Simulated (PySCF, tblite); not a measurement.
# CH11N3SeSi3: geometry, infrared bands and NMR shifts

What infrared bands and NMR shifts should CH11N3SeSi3 (`[SeH][Si@H]1NC[SiH2]N[SiH2]N1`) show?

Programs: tblite 0.8.0 and PySCF 2.14.0, with density-fitted response routines of our own. Each step states its level of theory. These are calculated values for one molecule in the gas phase, unless marked as measured. Atoms are numbered from 0 throughout.

### 1 Starting geometry

19 atoms, charge 0, multiplicity 1; geometry from: force field or distance geometry start.

Bonds of the start (Å): Se0–Si1 2.26, Si1–N2 1.79, N2–C3 1.46, C3–Si4 1.85, Si4–N5 1.76, N5–Si6 1.75, Si6–N7 1.76, N7–Si1 1.77, Se0–H8 1.55, Si1–H9 1.48, N2–H10 1.03, C3–H11 1.13, C3–H12 1.08, Si4–H13 1.47, Si4–H14 1.48, N5–H15 1.07, Si6–H16 1.49, Si6–H17 1.47, N7–H18 1.06.

### 2 Geometry optimisation with GFN2-xTB

The job: settings as JSON, then the geometry in Å.

```
{"job": {"kind": "relax", "xc": "GFN2-xTB", "basis": "xTB"}, "charge": 0, "multiplicity": 1}
Se    -3.576000    -0.806200     0.746000
Si    -1.413900    -0.233100     0.439500
N     -0.414200    -1.706400     0.258600
C      0.650800    -1.526000    -0.729000
Si     1.933100    -0.373900    -0.064900
N      1.753200     1.310600    -0.537900
Si     0.126200     1.967600    -0.547600
N     -1.141900     0.813400    -0.965300
H     -3.705900    -1.499000     2.122100
H     -0.927800     0.491200     1.631000
H     -0.072400    -2.068500     1.155000
H      1.137400    -2.543600    -0.769200
H      0.260400    -1.280900    -1.707500
H      2.035900    -0.593700     1.384000
H      3.224900    -0.835200    -0.621000
H      2.311400     1.889300     0.164500
H     -0.250100     2.616500     0.735800
H      0.099800     3.044100    -1.552900
H     -2.040700     1.343000    -1.148800
```

On the command line:

```console
OMP_NUM_THREADS=1 python probes_run.py task.json out
```

This one command runs all jobs of the session in turn.

The program printed:

```text
step      E/eV     max force
  0    -679.55910    2.104
  1    -679.90958    1.234
  2    -680.06209    1.159
  3    -680.17492    0.924
  4    -680.27233    0.995
  5    -680.35136    0.877
  6    -680.41727    0.592
  7    -680.46367    0.502
  8    -680.51063    0.503
  9    -680.55166    0.522
 10    -680.59213    0.424
 11    -680.62615    0.404
 12    -680.65011    0.337
 13    -680.66807    0.359
 14    -680.68168    0.260
 15    -680.69029    0.184
 16    -680.69717    0.234
 17    -680.70328    0.303
 18    -680.71061    0.289
 19    -680.71994    0.231
 20    -680.73152    0.234
 21    -680.73770    0.249
 22    -680.74271    0.178
 23    -680.74572    0.122
 24    -680.74891    0.130
 25    -680.75221    0.135
 26    -680.75558    0.119
 27    -680.75859    0.126
 28    -680.76113    0.104
 29    -680.76367    0.127
 30    -680.76605    0.109
 31    -680.76774    0.124
 32    -680.76894    0.085
 33    -680.77027    0.088
 34    -680.77186    0.096
 35    -680.77339    0.102
 36    -680.77448    0.071
 37    -680.77514    0.049
 38    -680.77571    0.056
 39    -680.77627    0.065
 40    -680.77684    0.069
 41    -680.77752    0.061
 42    -680.77836    0.077
 43    -680.77924    0.085
 44    -680.77997    0.067
 45    -680.78045    0.068
 46    -680.78089    0.054
 47    -680.78153    0.096
 48    -680.78242    0.112
 49    -680.78334    0.076
 50    -680.78417    0.067
 51    -680.78508    0.077
 52    -680.78625    0.148
 53    -680.78780    0.180
 54    -680.78950    0.140
 55    -680.79110    0.100
 56    -680.79253    0.111
 57    -680.79419    0.120
 58    -680.79627    0.127
 59    -680.79822    0.175
 60    -680.80009    0.185
 61    -680.80258    0.121
 62    -680.80558    0.126
 63    -680.80737    0.180
 64    -680.80976    0.122
 65    -680.81307    0.134
 66    -680.81573    0.138
 67    -680.81918    0.117
 68    -680.82081    0.130
 69    -680.82077    0.235
 70    -680.82330    0.136
 71    -680.82524    0.119
 72    -680.82962    0.203
 73    -680.83429    0.268
 74    -680.83646    0.152
 75    -680.83875    0.109
 76    -680.84175    0.174
 77    -680.84394    0.142
 78    -680.84737    0.189
 79    -680.85143    0.168
 80    -680.85465    0.173
 81    -680.85774    0.148
 82    -680.86022    0.170
 83    -680.86400    0.221
 84    -680.86806    0.199
 85    -680.87235    0.232
 86    -680.87663    0.225
 87    -680.87987    0.163
 88    -680.87799    0.646
 89    -680.88374    0.158
 90    -680.88542    0.153
 91    -680.89034    0.342
 92    -680.89234    0.105
 93    -680.89423    0.128
 94    -680.89736    0.155
 95    -680.89871    0.140
 96    -680.89990    0.128
 97    -680.90356    0.108
 98    -680.90517    0.113
 99    -680.90744    0.084
100    -680.90813    0.097
101    -680.90871    0.061
102    -680.90954    0.080
103    -680.91017    0.099
104    -680.91066    0.081
105    -680.91102    0.050
106    -680.91142    0.039
107    -680.91179    0.045
108    -680.91206    0.036
109    -680.91226    0.036
110    -680.91249    0.045
111    -680.91281    0.039
112    -680.91319    0.050
113    -680.91349    0.027
114    -680.91364    0.024
115    -680.91375    0.025
116    -680.91386    0.031
117    -680.91403    0.032
118    -680.91422    0.028
119    -680.91440    0.022
120    -680.91453    0.023
121    -680.91462    0.018
122    -680.91470    0.019
123    -680.91480    0.020
124    -680.91492    0.023
125    -680.91503    0.031
126    -680.91516    0.026
127    -680.91532    0.028
128    -680.91550    0.032
129    -680.91568    0.034
130    -680.91584    0.039
131    -680.91598    0.028
132    -680.91618    0.036
133    -680.91646    0.043
134    -680.91678    0.053
135    -680.91699    0.065
136    -680.91710    0.032
137    -680.91718    0.029
138    -680.91727    0.021
139    -680.91740    0.026
140    -680.91750    0.023
141    -680.91757    0.023
142    -680.91763    0.022
143    -680.91770    0.014
144    -680.91776    0.019
145    -680.91784    0.019
146    -680.91792    0.020
147    -680.91801    0.023
148    -680.91808    0.019
149    -680.91814    0.012
150    -680.91817    0.013
151    -680.91820    0.014
152    -680.91823    0.011
153    -680.91826    0.011
154    -680.91829    0.015
155    -680.91832    0.016
156    -680.91834    0.010
157    -680.91835    0.008
```

Step by step: (not every step is listed)

| step | energy from step 0 (eV) | largest force (eV/Å) |
| --- | --- | --- |
| 0 | 0.0000 | 2.1041 |
| 1 | -0.3505 | 1.2341 |
| 2 | -0.5030 | 1.1590 |
| 3 | -0.6158 | 0.9239 |
| 4 | -0.7132 | 0.9955 |
| 5 | -0.7923 | 0.8769 |
| 6 | -0.8582 | 0.5924 |
| 7 | -0.9046 | 0.5017 |
| 8 | -0.9515 | 0.5026 |
| 22 | -1.1836 | 0.1780 |
| 36 | -1.2154 | 0.0709 |
| 50 | -1.2251 | 0.0673 |
| 64 | -1.2507 | 0.1215 |
| 78 | -1.2883 | 0.1892 |
| 92 | -1.3332 | 0.1054 |
| 106 | -1.3523 | 0.0393 |
| 120 | -1.3554 | 0.0230 |
| 134 | -1.3577 | 0.0529 |
| 148 | -1.3590 | 0.0194 |
| 152 | -1.3591 | 0.0114 |
| 153 | -1.3592 | 0.0114 |
| 154 | -1.3592 | 0.0147 |
| 155 | -1.3592 | 0.0156 |
| 156 | -1.3592 | 0.0104 |
| 157 | -1.3593 | 0.0079 |

Distances of close pairs at the start and the end, largest changes first:

| bond | before (Å) | after (Å) | change (Å) |
| --- | --- | --- | --- |
| Se0–H8 | 1.546 | 1.427 | -0.119 |
| Si1–N2 | 1.790 | 1.704 | -0.086 |
| N5–H15 | 1.068 | 1.006 | -0.062 |
| N7–H18 | 1.059 | 1.006 | -0.053 |
| Si1–N7 | 1.773 | 1.722 | -0.051 |
| C3–Si4 | 1.847 | 1.898 | +0.051 |
| Se0–Si1 | 2.258 | 2.298 | +0.041 |
| Si6–N7 | 1.765 | 1.729 | -0.036 |

The next job starts from the end point, and lists it.

### 3 Infrared spectrum with GFN2-xTB

The job: settings as JSON, then the geometry in Å.

```
{"job": {"kind": "ir", "xc": "GFN2-xTB", "basis": "xTB"}, "charge": 0, "multiplicity": 1}
Se    -3.512633    -0.763800     0.978753
Si    -1.287181    -0.235929     0.751452
N     -0.550593    -1.556925    -0.033128
C      0.767697    -1.520486    -0.627872
Si     1.982185    -0.320976     0.202755
N      1.501975     1.311952    -0.086701
Si     0.095706     2.017869    -0.813611
N     -1.283292     1.263966    -0.093870
H     -3.290308    -1.871393     1.851190
H     -0.738933    -0.083990     2.099261
H     -1.144093    -2.259740    -0.452233
H      1.191690    -2.528758    -0.584373
H      0.696979    -1.259012    -1.691642
H      2.056230    -0.583666     1.644453
H      3.292026    -0.542352    -0.427817
H      2.183485     1.987050     0.215829
H      0.092078     3.441578    -0.478999
H      0.097419     1.767765    -2.260237
H     -2.160241     1.746097    -0.200674
```

The program printed:

```text
mode    cm-1     km/mol
  1      53.8      0.66
  2      79.1      0.58
  3      89.4      1.36
  4      97.8      6.79
  5     108.6     13.40
  6     121.7      1.00
  7     145.0      1.07
  8     211.0      7.01
  9     243.3     44.36
 10     266.3     49.48
 11     289.6     54.74
 12     308.9     44.15
 13     337.1     18.37
 14     396.5     41.61
 15     462.1     91.90
 16     523.4     61.88
 17     533.9    191.97
 18     569.2     10.55
 19     575.0      7.93
 20     577.7     29.42
 21     639.2      9.20
 22     659.0     52.39
 23     672.0    335.39
 24     679.2    193.26
 25     684.4     40.07
 26     753.5    127.43
 27     773.5     87.23
 28     783.9    285.85
 29     798.0    407.17
 30     819.4    230.22
 31     871.9    134.66
 32     982.4    173.77
 33    1000.1    192.81
 34    1165.3    319.70
 35    1176.6     31.28
 36    1197.2      3.32
 37    1209.9    374.15
 38    1220.5     74.96
 39    1372.3     60.47
 40    1483.3      5.66
 41    2134.2    379.00
 42    2192.3    359.85
 43    2202.7    452.56
 44    2223.4    103.31
 45    2242.0    408.32
 46    2257.9    302.06
 47    2870.4     69.65
 48    2929.8     63.44
 49    3405.2     10.27
 50    3480.3      1.80
 51    3491.1      0.23
```

Which atoms move in the most intense modes:

| cm⁻¹ | km/mol | atoms |
| --- | --- | --- |
| 672 | 335.4 | H9 26 %, H17 21 %, N7 16 %, Si1 16 % |
| 798 | 407.2 | H14 23 %, H13 21 % |
| 1165 | 319.7 | H18 58 %, N7 27 % |
| 1210 | 374.1 | H15 55 %, N5 24 % |
| 2134 | 379.0 | H8 99 % |
| 2192 | 359.9 | H14 75 %, H13 15 % |
| 2203 | 452.6 | H17 86 % |
| 2242 | 408.3 | H9 85 %, H13 11 % |

### 4 Shielding tensors: PBE0/pcSseg-1

Settings changed since step 3:

```diff
@@ -1,2 +1,2 @@
-{"job": {"kind": "ir", "xc": "GFN2-xTB", "basis": "xTB"}, "charge": 0, "multiplicity": 1}
+{"job": {"kind": "nmr", "xc": "PBE0", "basis": "pcSseg-1"}, "charge": 0, "multiplicity": 1}
 Se    -3.512633    -0.763800     0.978753
```

With the program's defaults for keys left out, this is: GIAO PBE0/pcSseg-1 NMR shielding, non-relativistic, gas phase.

The program printed:

```text
coarse grid: 74304 points
cycle   1  E = -3477.8558631588  dE = -7.107e-02  |g| = 9.232e-01  |ddm| = 4.218e+00
cycle   2  E = -3477.7831774585  dE =  7.269e-02  |g| = 9.493e-01  |ddm| = 1.385e+00
cycle   3  E = -3477.9499238810  dE = -1.667e-01  |g| = 2.103e-01  |ddm| = 1.045e+00
cycle   4  E = -3477.9592937064  dE = -9.370e-03  |g| = 3.028e-02  |ddm| = 2.254e-01
cycle   5  E = -3477.9594348458  dE = -1.411e-04  |g| = 1.088e-02  |ddm| = 3.855e-02
cycle   6  E = -3477.9594641268  dE = -2.928e-05  |g| = 2.425e-03  |ddm| = 1.252e-02
cycle   7  E = -3477.9594650970  dE = -9.702e-07  |g| = 9.021e-04  |ddm| = 2.728e-03
final grid: 152128 points
cycle   8  E = -3477.9594585522  dE =  9.825e-08  |g| = 1.279e-03  |ddm| = 3.153e-03
cycle   9  E = -3477.9594581322  dE =  4.200e-07  |g| = 1.888e-03  |ddm| = 2.926e-03
cycle  10  E = -3477.9594589287  dE = -7.966e-07  |g| = 1.068e-04  |ddm| = 1.722e-03
cycle  11  E = -3477.9594589315  dE = -2.750e-09  |g| = 1.141e-05  |ddm| = 1.210e-04
cycle  12  E = -3477.9594589315  dE = -3.092e-11  |g| = 5.550e-06  |ddm| = 2.037e-05
converged SCF energy = -3477.9594589315

GIAO shielding tensors (ppm)
atom      isotropic    diamagn.    paramagn.     s11        s22        s33       span
  0 Se    2193.055    3002.653    -809.598   2012.122   2049.711   2517.332    505.210
  1 Si     374.127     880.320    -506.193    338.999    381.277    402.103     63.104
  2 N      218.714     325.207    -106.492    190.437    219.176    246.530     56.094
  3 C      154.994     249.563     -94.568    133.947    148.246    182.789     48.842
  4 Si     383.559     879.875    -496.316    346.040    373.421    431.217     85.177
  5 N      254.560     324.526     -69.966    227.669    245.067    290.943     63.273
  6 Si     384.677     880.236    -495.559    363.686    378.788    411.557     47.872
  7 N      221.591     327.547    -105.957    200.181    215.066    249.525     49.344
  8 H       31.676      30.874       0.802     21.423     26.255     47.351     25.928
  9 H       25.621      30.588      -4.967     21.679     24.696     30.487      8.808
 10 H       30.270      33.317      -3.047     19.731     31.817     39.262     19.530
 11 H       28.750      29.225      -0.475     22.752     27.379     36.120     13.368
 12 H       28.245      31.561      -3.317     23.678     26.447     34.610     10.931
 13 H       26.292      29.617      -3.325     23.700     23.825     31.350      7.650
 14 H       26.790      28.365      -1.575     22.553     24.839     32.979     10.426
 15 H       31.636      30.125       1.511     22.324     28.002     44.581     22.257
 16 H       26.562      28.582      -2.020     22.645     24.287     32.754     10.109
 17 H       26.109      29.666      -3.557     22.539     24.075     31.713      9.174
 18 H       30.946      31.505      -0.559     21.651     30.250     40.935     19.285
```

Wall time 2.2 min (1 thread of Arm Neoverse N1, shared host); peak memory 1.1 GiB.

The references, computed at this level on geometries of the same kind, shield at (ppm): 1H TMS 31.72, 13C TMS 186.9, 29Si TMS 349.2, 15N NH3 267.7, 77Se Me2Se 1758. Their shielding less the atom's gives the shift. The references are single molecules in the gas phase, so shifts against H2O, NH3, PH3, H3PO4 or CFCl3 are not on the usual liquid scales and can be off by tens of ppm.

| atoms | environment | σ (ppm) | δ (ppm) |
| --- | --- | --- | --- |
| C3 | sp3 CH2 bonded to N and Si | 155.0 | 31.9 |
| H9 | hydrogen on a silicon bonded to 2 N, Se, in a 7-membered ring | 25.62 | 6.10 |
| H17 | hydrogen on a silicon bonded to 2 N, in a 7-membered ring | 26.11 | 5.61 |
| H13 | hydrogen on a silicon bonded to C, N, in a 7-membered ring | 26.29 | 5.43 |
| H16 | hydrogen on a silicon bonded to 2 N, in a 7-membered ring | 26.56 | 5.15 |
| H14 | hydrogen on a silicon bonded to C, N, in a 7-membered ring | 26.79 | 4.93 |
| H12 | hydrogen on an sp3 CH2 bonded to N and Si | 28.24 | 3.47 |
| H11 | hydrogen on an sp3 CH2 bonded to N and Si | 28.75 | 2.97 |
| H10 | hydrogen on a nitrogen bonded to C, Si, in a 7-membered ring | 30.27 | 1.45 |
| H18 | hydrogen on a nitrogen bonded to 2 Si, in a 7-membered ring | 30.95 | 0.77 |
| H15 | hydrogen on a nitrogen bonded to 2 Si, in a 7-membered ring | 31.64 | 0.08 |
| H8 | hydrogen on a selenium bonded to Si | 31.68 | 0.04 |
| Se0 | selenium bonded to Si, H | 2193 | -435 |
| Si1 | silicon bonded to 2 N, Se, H, in a 7-membered ring | 374.1 | -25.0 |
| Si4 | silicon bonded to C, N, 2 H, in a 7-membered ring | 383.6 | -34.4 |
| Si6 | silicon bonded to 2 N, 2 H, in a 7-membered ring | 384.7 | -35.5 |
| N2 | nitrogen bonded to C, Si, H, in a 7-membered ring | 218.7 | 49.0 |
| N7 | nitrogen bonded to 2 Si, H, in a 7-membered ring | 221.6 | 46.1 |
| N5 | nitrogen bonded to 2 Si, H, in a 7-membered ring | 254.6 | 13.2 |

Charges from the same density, by scheme (e):

| atoms | Mulliken | IAO | Hirshfeld | ESP fit |
| --- | --- | --- | --- | --- |
| Se0 | -0.49 | -0.27 | -0.12 | -0.30 |
| Si1 | 1.00 | 1.01 | 0.36 | 0.04 |
| N2 | -0.67 | -0.69 | -0.25 | -0.36 |
| C3 | -0.32 | -0.43 | -0.11 | -0.17 |
| Si4 | 0.74 | 0.88 | 0.37 | 0.46 |
| N5 | -0.86 | -0.95 | -0.33 | -0.64 |
| Si6 | 0.90 | 1.03 | 0.41 | 0.47 |
| N7 | -0.84 | -0.97 | -0.34 | -0.49 |

Mayer bond orders: Se0–Si1 0.90, Si1–N2 1.03, N2–C3 0.95, C3–Si4 0.92, Si4–N5 0.94, N5–Si6 0.94, Si6–N7 0.95, N7–Si1 0.95.

Ring of atoms Si1, N2, C3, Si4, N5, Si6, N7: NICS(0) -1.4, NICS(1) -0.7, NICS(1)zz 4.5 ppm (means of both faces).

The fields below are evaluated on a grid from the run's orbitals.

Frontier orbitals at PBE0/pcSseg-1, with the share of their density that lies nearest to each atom:

| orbital | energy (eV) | lies on |
| --- | --- | --- |
| HOMO | -6.80 | Se0 78 %; H8 10 % |
| LUMO | -0.01 | Si1 15 %; Se0 12 %; H9 8 % |

ELF in a plane through or near 6 of the atoms.

Values, 10 rows by 14 columns:
```
0.00 0.00 0.00 0.00 0.00 0.00 0.00 0.00 0.00 0.00 0.00 0.00 0.00 0.00
0.00 0.00 0.00 0.00 0.07 0.62 0.15 0.00 0.00 0.00 0.00 0.00 0.00 0.00
0.00 0.00 0.00 0.01 0.97 1.00 0.80 0.06 0.87 0.00 0.04 0.04 0.00 0.00
0.00 0.00 0.00 0.00 0.12 0.18 0.25 0.68 0.80 0.03 0.72 0.86 0.35 0.01
0.00 0.00 0.00 0.06 0.58 0.88 0.27 0.58 0.41 0.73 0.52 0.22 0.37 0.00
0.00 0.00 0.00 0.01 0.42 0.76 0.16 0.16 0.71 0.30 0.58 0.66 0.10 0.00
0.00 0.00 0.00 0.93 0.98 0.24 0.96 0.65 0.68 0.38 0.01 0.09 0.00 0.00
0.00 0.00 0.00 0.94 1.00 0.31 0.50 0.81 0.09 0.08 0.00 0.00 0.00 0.00
0.00 0.00 0.00 0.00 0.01 0.00 0.11 0.42 0.00 0.00 0.00 0.00 0.00 0.00
0.00 0.00 0.00 0.00 0.00 0.00 0.00 0.00 0.00 0.00 0.00 0.00 0.00 0.00
```
The map spans 13.5 Å across and 11.3 Å up, centred on the molecule. Atoms in the plane (x, y in Å): Se0 (3.6, 0.9), N2 (1.1, -1.1), Si6 (-1.2, 1.8), N7 (0.5, 1.7), H16 (-1.7, 3.0), H18 (1.1, 2.5).

log10 of the density (e/Å³) in the same plane.

Values, 10 rows by 14 columns:
```
-4.0 -4.0 -4.0 -4.0 -4.0 -3.9 -4.0 -4.0 -4.0 -4.0 -4.0 -4.0 -4.0 -4.0
-4.0 -4.0 -4.0 -3.7 -2.6 -2.1 -2.4 -3.3 -3.9 -4.0 -4.0 -4.0 -4.0 -4.0
-4.0 -4.0 -4.0 -2.9 -1.4 -0.3 -0.9 -1.5 -1.2 -2.5 -2.5 -2.6 -3.4 -3.1
-4.0 -4.0 -4.0 -2.8 -1.3 -0.3  0.4  0.4  0.1 -1.3 -0.7 -0.8 -1.8 -2.8
-4.0 -4.0 -4.0 -2.1 -0.6  0.1 -0.6 -0.3 -0.2 -0.4  1.3  0.2 -1.4 -2.9
-4.0 -4.0 -3.7 -2.2 -0.9 -0.3 -0.9 -0.8  0.0 -0.6 -0.5 -0.6 -1.8 -3.3
-4.0 -4.0 -3.0 -1.5 -0.4 -0.4  0.0  0.0  0.5 -0.8 -2.0 -2.1 -2.9 -4.0
-4.0 -4.0 -3.1 -1.7 -0.8 -1.2 -0.7 -0.5 -1.4 -2.0 -3.4 -4.0 -4.0 -4.0
-4.0 -4.0 -4.0 -3.2 -2.8 -2.9 -2.2 -2.0 -3.1 -4.0 -4.0 -4.0 -4.0 -4.0
-4.0 -4.0 -4.0 -4.0 -4.0 -4.0 -4.0 -4.0 -4.0 -4.0 -4.0 -4.0 -4.0 -4.0
```
The map spans 13.5 Å across and 11.3 Å up, centred on the molecule. Atoms in the plane (x, y in Å): Se0 (3.6, 0.9), N2 (1.1, -1.1), Si6 (-1.2, 1.8), N7 (0.5, 1.7), H16 (-1.7, 3.0), H18 (1.1, 2.5).

On the surface of density 0.002 e/bohr³ the electrostatic potential runs from -0.93 V near Se0 to 1.72 V near H15.

### 5 Results

| quantity | value |
| --- | --- |
| strongest single infrared mode (GFN2-xTB) | 2203 cm⁻¹, 453 km/mol |
| zero-point energy (GFN2-xTB) | 77.7 kcal/mol |
| 13C shifts against TMS (PBE0/pcSseg-1) | 31.9 ppm |
| 1H shifts against TMS (PBE0/pcSseg-1) | 6.10, 5.61, 5.43, 5.15, 4.93, 3.47, 2.97, 1.45, 0.77, 0.08, 0.04 ppm |
| 77Se shifts against Me2Se (PBE0/pcSseg-1) | -435 ppm |
| 29Si shifts against TMS (PBE0/pcSseg-1) | -25.0, -34.4, -35.5 ppm |
| 15N shifts against NH3 (PBE0/pcSseg-1) | 49.0, 46.1, 13.2 ppm |
| surface potential, least and greatest | -0.93 V and 1.72 V |

**Reading.** Over 157 steps the energy fell by 1.359 eV; of the close pairs, Se0–H8 changed most, 1.546 to 1.427 Å. All 51 modes are real, so the xTB geometry is a minimum. The strongest single mode, at 2203 cm⁻¹, moves mainly H17. GFN2-xTB is a fitted tight-binding method: band positions and strengths are rough. Its intensities can rank the bands wrongly. At PBE0/pcSseg-1: The largest span, 505 ppm, is at Se0, where the paramagnetic term is -810 ppm. Spin-orbit coupling is left out, which matters for shieldings and couplings at and beside the heavy atoms.
